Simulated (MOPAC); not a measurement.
# MNDO run of C5H10O2 (pivalic acid)

What is the adiabatic ionisation energy of C5H10O2 (pivalic acid) at MNDO? 

Program for the calculation: MOPAC 23.2.5.

1 further run of the same task is left out (set aside as unsound or not needed).

**1. The system as given**

The species is C5H10O2 (17 atoms), meant as a singlet with charge 0. As SMILES, `CC(C)(C)C(=O)O`. All atoms were displaced at random from a relaxed shape. The run starts from this shape.

Bond lengths: C1–C2 1.559 Å, C2–C3 1.514 Å, C2–C4 1.532 Å, C2–C5 1.523 Å, C5–O6 1.194 Å, C5–O7 1.348 Å, C1–H8 1.089 Å, C1–H9 1.092 Å, C1–H10 1.080 Å, C3–H11 1.091 Å, C3–H12 1.063 Å, C3–H13 1.071 Å, C4–H14 1.069 Å, C4–H15 1.095 Å, C4–H16 1.090 Å, O7–H17 0.947 Å. Some angles: C1–C2–C3 110.0°, C1–C2–C4 109.0°, C1–C2–C5 106.2°, C3–C2–C4 112.2°, C3–C2–C5 110.2°, C4–C2–C5 109.1°, C2–C5–O6 125.0°, C2–C5–O7 113.4°, O6–C5–O7 121.5°, C2–C1–H8 109.1°.

**2. A structure relaxation at MNDO**

Input file input.mop:

```
mndo cycles=300 gnorm=0.01 disp bonds gradients aux(precision=6) threads=1
C5H10O2, MNDO

C      0.954703 +1    -0.213286 +1     1.177382 +1
C      0.045990 +1    -0.126304 +1    -0.086612 +1
C      0.724028 +1    -0.803945 +1    -1.258265 +1
C     -1.315817 +1    -0.750857 +1     0.234596 +1
C     -0.141616 +1     1.358110 +1    -0.373539 +1
O      0.133888 +1     1.897657 +1    -1.402511 +1
O     -0.720091 +1     2.031030 +1     0.641579 +1
H      1.113651 +1    -1.260291 +1     1.429998 +1
H      1.919587 +1     0.264080 +1     0.992578 +1
H      0.511108 +1     0.278655 +1     2.030816 +1
H      0.095817 +1    -0.708851 +1    -2.145162 +1
H      0.877127 +1    -1.830688 +1    -1.030973 +1
H      1.654526 +1    -0.332687 +1    -1.499390 +1
H     -1.193723 +1    -1.788454 +1     0.459468 +1
H     -1.789612 +1    -0.251757 +1     1.085689 +1
H     -1.965626 +1    -0.638768 +1    -0.633051 +1
H     -0.834222 +1     2.940284 +1     0.404227 +1
```

On the command line:

```console
$ mopac input.mop
```

input.out, shortened:

```text
MOPAC v23.2.5
MNDO CALCULATION RESULTS
[...]
 *  GNORM      - EXIT WHEN GRADIENT NORM DROPS BELOW 0.010
[...]
           Empirical Formula: C5 H10 O2  =    17 atoms
      MOLECULAR POINT GROUP   :   Cs
[...]
 CYCLE:     1 TIME:   0.004 TIME LEFT:  2.00D  GRAD.:   177.073 HEAT: -92.23726
[...]
 CYCLE:    67 TIME:   0.004 TIME LEFT:  2.00D  GRAD.:     0.044 HEAT: -103.9638
[...]
     SCF FIELD WAS ACHIEVED
[...]
                              SUM =       -103.96376 KCAL/MOL = FINAL HEAT OF FORMATION
          TOTAL ENERGY            =      -1426.62257 EV
          ELECTRONIC ENERGY       =      -5785.22353 EV
          CORE-CORE REPULSION     =       4358.60097 EV
          COSMO AREA              =        144.04 SQUARE ANGSTROMS
          COSMO VOLUME            =        141.51 CUBIC ANGSTROMS
          GRADIENT NORM           =          0.04406          =       0.01069 PER ATOM
          IONIZATION POTENTIAL    =         11.388822 EV
          HOMO LUMO ENERGIES (EV) =        -11.389  0.966
          NO. OF FILLED LEVELS    =         21
          MOLECULAR WEIGHT        =        102.1328         POINT GROUP:  Cs
[...]
                             CARTESIAN COORDINATES
   1    C        0.981434216    -0.247298666     1.193717452
   2    C        0.051300770    -0.115805249    -0.047858898
   3    C        0.721790421    -0.836225445    -1.257436832
   4    C       -1.328051739    -0.781440878     0.232090647
   5    C       -0.160506032     1.387718366    -0.378114435
   6    O        0.131428466     1.964203531    -1.425677623
   7    O       -0.731912207     2.129886321     0.607315200
   8    H        1.228303640    -1.310165050     1.393393528
   9    H        1.937824700     0.292849469     1.040423073
  10    H        0.514288163     0.154772838     2.114546148
  11    H        0.095669769    -0.780066995    -2.170294930
  12    H        0.881577864    -1.911758804    -1.036330020
  13    H        1.712375972    -0.401673635    -1.499247171
[...]
              NET ATOMIC CHARGES AND DIPOLE CONTRIBUTIONS
  ATOM NO.   TYPE          CHARGE      No. of ELECS.   s-Pop       p-Pop
    1          C           0.047557        3.9524     1.22355     2.72889
    2          C          -0.074222        4.0742     1.22356     2.85066
    3          C           0.047832        3.9522     1.22404     2.72813
    4          C           0.047347        3.9527     1.22358     2.72907
    5          C           0.346308        3.6537     1.23732     2.41637
    6          O          -0.367399        6.3674     1.88994     4.47746
    7          O          -0.305317        6.3053     1.80637     4.49895
    8          H           0.001334        0.9987     0.99867
    9          H           0.001186        0.9988     0.99881
   10          H           0.010274        0.9897     0.98973
   11          H           0.009054        0.9909     0.99095
   12          H          -0.002297        1.0023     1.00230
[...]
 DIPOLE           X         Y         Z       TOTAL
 POINT-CHG.    -0.249    -1.560     1.496     2.176
 HYBRID        -0.079     0.524    -0.104     0.540
 SUM           -0.327    -1.036     1.392     1.766
[...]
 * JOB ENDED NORMALLY *
[...]
```

It took 0.2 s on 1 thread of Intel Xeon 6975P-C (Granite Rapids), shared host.

The path in brief:

```
step  energy from the first frame kept (eV)  largest force (eV/Å)
   0                                 0.0000                4.7302
   3                                -0.3704                1.5951
   6                                -0.4734                0.6457
   9                                -0.4939                0.3037
  12                                -0.4971                0.4104
  15                                -0.5031                0.2154
  18                                -0.5054                0.1230
  21                                -0.5064                0.0250
  24                                -0.5067                0.0238
  27                                -0.5072                0.0384
  30                                -0.5080                0.0307
  33                                -0.5083                0.0166
  36                                -0.5084                0.0092
  39                                -0.5085                0.0030
  42                                -0.5085                0.0058
  45                                -0.5085                0.0048
  48                                -0.5085                0.0040
  51                                -0.5085                0.0038
  54                                -0.5085                0.0030
  57                                -0.5085                0.0006
  60                                -0.5085                0.0023
  63                                -0.5085                0.0014
  66                                -0.5085                0.0008
```

After the run. Bond lengths: C1–C2 1.557 Å, C2–C3 1.559 Å, C2–C4 1.557 Å, C2–C5 1.554 Å, C5–O6 1.231 Å, C5–O7 1.360 Å, C1–H8 1.109 Å, C1–H9 1.109 Å, C1–H10 1.108 Å, C3–H11 1.108 Å, C3–H12 1.110 Å, C3–H13 1.108 Å, C4–H14 1.109 Å, C4–H15 1.108 Å, C4–H16 1.109 Å, O7–H17 0.950 Å. Some angles: C1–C2–C3 108.8°, C1–C2–C4 110.5°, C1–C2–C5 109.4°, C3–C2–C4 108.8°, C3–C2–C5 109.9°, C4–C2–C5 109.3°, C2–C5–O6 127.0°, C2–C5–O7 115.6°, O6–C5–O7 117.4°, C2–C1–H8 110.9°.

[end of part 1 of 2]
